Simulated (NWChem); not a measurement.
# One shape, several levels: CHCuO2 (Cu(CO)(OH))

Wanted: a comparison of 3 runs (HF/3-21G, B3LYP/6-31G*) of CHCuO2 (Cu(CO)(OH)). 

The calculation is run with NWChem 7.3.0.

1 further run of the same task is left out (it didn't finish).

## Step 1: The system as given

CHCuO2 has 5 atoms, charge 0, and is taken as a singlet. SMILES: `[O+]#[C-]->[Cu][OH]`. The shape comes from GFN2-xTB, which is rough for such elements, and wasn't checked as a minimum. This is one conformer, not always the lowest.

Bond lengths: Cu1–C2 1.719 Å, C2–O3 1.139 Å, Cu1–O4 1.664 Å, O4–H5 0.953 Å. Angles: Cu1–C2–O3 179.6°, C2–Cu1–O4 178.6°, Cu1–O4–H5 128.5°.

## Step 2: Energy and gradient at HF/3-21G (run 1)

The input, input.nw:

```
start input
memory 2200 mb
charge 0
geometry units bohr noautosym nocenter noautoz
  Cu  -0.08579357   0.22425380  -0.25082335
  C   -0.14717187   0.32660137   2.99563165
  O   -0.17933501   0.38125225   5.14744389
  O   -0.05149504   0.19681498  -3.39436386
  H    0.46381438  -1.12892239  -4.49786943
end
basis spherical bse
  * library 3-21G
end
scf
  thresh 1e-08
  maxiter 80
end
task scf gradient
```

Run with:

```bash
$ nwchem input.nw > input.out
```

The log of the run:

```text
[...]
  functions       =    56
[...]
  wavefunction    = RHF
[...]
         Total SCF energy =  -1817.894291369596
      One-electron energy =  -2974.651203937436
      Two-electron energy =    936.650514771596
 Nuclear repulsion energy =    220.106397796243
        Time for solution =      2.8s
[...]
                         RHF ENERGY GRADIENTS
    atom               coordinates                        gradient
                 x          y          z           x          y          z
   1 Cu     -0.085794   0.224254  -0.250823    0.000576  -0.000970  -0.019035
   2 C      -0.147172   0.326601   2.995632    0.001239  -0.002749  -0.050186
   3 O      -0.179335   0.381252   5.147444   -0.000703   0.001334   0.044687
   4 O      -0.051495   0.196815  -3.394364   -0.000561   0.001117   0.015615
   5 H       0.463814  -1.128922  -4.497869   -0.000552   0.001268   0.008919
[...]
```

It took 4.2 s on 1 thread of AMD EPYC 9R45 (Zen 5), shared host; peak memory 0.1 GiB.

## Step 3: Energy and forces at B3LYP/6-31G(d) (spherical functions) (run 2)

The input, chcuo2.nw:

```
start chcuo2
title "Cu(CO)(OH)"
memory 2200 mb

geometry noautosym nocenter noautoz
   Cu      -0.045400       0.118670      -0.132730
   C       -0.077880       0.172830       1.585220
   O       -0.094900       0.201750       2.723910
   O       -0.027250       0.104150      -1.796220
   H        0.245440      -0.597400      -2.380170
end

basis spherical bse
   * library 6-31G*
end

dft
   xc b3lyp
   grid xfine
   convergence energy 1e-08
   iterations 100
   mulliken
end

task dft gradient
```

Run with:

```bash
$ nwchem chcuo2.nw > chcuo2.out
```

The log of the run:

```text
[...]
          Wavefunction type:  closed shell.
          No. of atoms     :     5
          No. of electrons :    52
[...]
          Charge           :     0
          Spin multiplicity:     1
[...]
          AO basis - number of functions:    78
[...]
              XC Information
              --------------
                         B3LYP Method XC Potential
                     Hartree-Fock (Exact) Exchange  0.200
                        Slater Exchange Functional  0.800 local
                    Becke 1988 Exchange Functional  0.720 non-local
              Lee-Yang-Parr Correlation Functional  0.810
                  VWN I RPA Correlation Functional  0.190 local
[...]
 d= 0,ls=0.0,diis     1  -1829.0998304243 -2.05D+03  8.19D-02  2.91D+00     1.4
[...]
 d= 0,ls=0.0,diis    15  -1829.4426264342 -5.46D-11  1.47D-07  3.28D-10    15.7
         Total DFT energy =    -1829.442626434219
      One electron energy =    -2982.632106553137
           Coulomb energy =     1023.264459120908
    Exchange-Corr. energy =      -90.181392728168
 Nuclear repulsion energy =      220.106413726177
[...]
      Total Density - Mulliken Population Analysis
     ---------------------------------------------
    Atom       Charge   Shell Charges
 -----------   ------   -------------------------------------------------------
    1 Cu  29    28.61   2.00  2.00  6.00  2.00  6.00  0.62  0.41  0.23  0.13  6.10  3.11  0.01
    2 C    6     5.77   2.00  0.77  1.76  0.61  0.55  0.08
    3 O    8     8.22   2.00  0.94  2.85  0.92  1.47  0.03
    4 O    8     8.80   2.00  0.89  2.92  0.98  1.99  0.02
    5 H    1     0.59   0.48  0.11
[...]
  wavefunction    = closed shell
                         DFT ENERGY GRADIENTS
    atom               coordinates                        gradient
                 x          y          z           x          y          z
   1 Cu     -0.085794   0.224254  -0.250823   -0.000650   0.002504  -0.036568
   2 C      -0.147172   0.326601   2.995631    0.000568  -0.001849   0.015698
   3 O      -0.179335   0.381252   5.147444   -0.000023   0.000377  -0.016833
   4 O      -0.051495   0.196815  -3.394364    0.003484  -0.009742   0.031471
   5 H       0.463814  -1.128922  -4.497869   -0.003379   0.008710   0.006233
[...]
```

Run time: 21 s. Hardware: 1 thread of AMD EPYC 9R45 (Zen 5), shared host; peak memory 0.14 GiB.

## Step 4: Energy and gradient at B3LYP/6-31G(d) (Cartesian functions) (run 3)

The input, test.xyz:

```xyz
5

Cu    -0.045400     0.118670    -0.132730
C     -0.077880     0.172830     1.585220
O     -0.094900     0.201750     2.723910
O     -0.027250     0.104150    -1.796220
H      0.245440    -0.597400    -2.380170
```

The input, test.nw:

```
start test
memory 2200 mb
charge 0
geometry noautosym nocenter noautoz
  load format xyz test.xyz
end
basis "ao basis"
  * library 6-31G*
end
dft
  xc b3lyp
  grid xfine
  convergence energy 1e-08
  iterations 100
  mulliken
end
task dft gradient
```

Run with:

```bash
$ nwchem test.nw > test.out
```

The log of the run:

```text
[...]
          Wavefunction type:  closed shell.
          No. of atoms     :     5
          No. of electrons :    52
[...]
          Charge           :     0
          Spin multiplicity:     1
[...]
          AO basis - number of functions:    86
[...]
              XC Information
              --------------
                         B3LYP Method XC Potential
                     Hartree-Fock (Exact) Exchange  0.200
                        Slater Exchange Functional  0.800 local
                    Becke 1988 Exchange Functional  0.720 non-local
              Lee-Yang-Parr Correlation Functional  0.810
                  VWN I RPA Correlation Functional  0.190 local
[...]
 d= 0,ls=0.0,diis     1  -1829.1074996094 -2.05D+03  1.12D-01  3.44D+00     1.5
[...]
 d= 0,ls=0.5,diis    33  -1829.4540100786 -5.57D-09  1.54D-06  6.99D-09    36.2
         Total DFT energy =    -1829.454010081338
      One electron energy =    -2982.647798611163
           Coulomb energy =     1023.241424721279
    Exchange-Corr. energy =      -90.154049917631
 Nuclear repulsion energy =      220.106413726177
[...]
      Total Density - Mulliken Population Analysis
     ---------------------------------------------
    Atom       Charge   Shell Charges
 -----------   ------   -------------------------------------------------------
    1 Cu  29    28.51   2.00  2.00  6.00  1.98  6.00  0.58  0.21  0.25  0.17  6.12  3.14  0.07
    2 C    6     5.78   1.99  0.80  1.75  0.67  0.54  0.03
    3 O    8     8.28   1.99  0.93  2.86  1.03  1.47 -0.00
    4 O    8     8.83   1.99  0.89  2.93  1.01  2.00  0.02
    5 H    1     0.59   0.48  0.11
[...]
  wavefunction    = closed shell
                         DFT ENERGY GRADIENTS
    atom               coordinates                        gradient
                 x          y          z           x          y          z
   1 Cu     -0.085794   0.224254  -0.250823   -0.000553   0.002254  -0.036830
   2 C      -0.147172   0.326601   2.995631    0.000543  -0.001788   0.017684
   3 O      -0.179335   0.381252   5.147444   -0.000025   0.000364  -0.017240
   4 O      -0.051495   0.196815  -3.394364    0.003338  -0.009333   0.029820
   5 H       0.463814  -1.128922  -4.497869   -0.003303   0.008503   0.006566
[...]
```

Wall time 43 s (1 thread of AMD EPYC 9R45 (Zen 5), shared host); peak memory 0.14 GiB.

## Step 5: All runs side by side

| run | level | iteration cap | module | energy (Eh) | dipole moment (D) | HOMO energy (eV) | LUMO energy (eV) | wall time |
| --- | --- | --- | --- | --- | --- | --- | --- | --- |
| 1 | HF/3-21G | 80 | scf | -1817.894291 | 2.72 | -9.31 | 1.37 | 4.2 s |
| 2 | B3LYP/6-31G* (spherical functions) | 100 | dft | -1829.442626 | 1.47 | -6.76 | -1.87 | 21 s |
| 3 | B3LYP/6-31G* (Cartesian functions) | 100 | dft | -1829.454010 | 1.41 | -6.74 | -1.84 | 43 s |

## Step 6: Results

```
                       quantity           value
            run 3: total energy  -1829.45401 Eh
           run 3: dipole moment          1.41 D
             run 3: HOMO energy        -6.74 eV
             run 3: LUMO energy        -1.84 eV
           run 3: HOMO–LUMO gap         4.89 eV
run 3: largest force on an atom      1.898 eV/Å
```

In words: The dipole moment (its size) runs from 1.41 D (B3LYP/6-31G*) to 2.72 D (HF/3-21G). The two ends differ in method and basis. The HOMO–LUMO gap runs from 4.88 eV (B3LYP/6-31G*) to 10.68 eV (HF/3-21G). All runs together took 68 s, the longest 43 s.
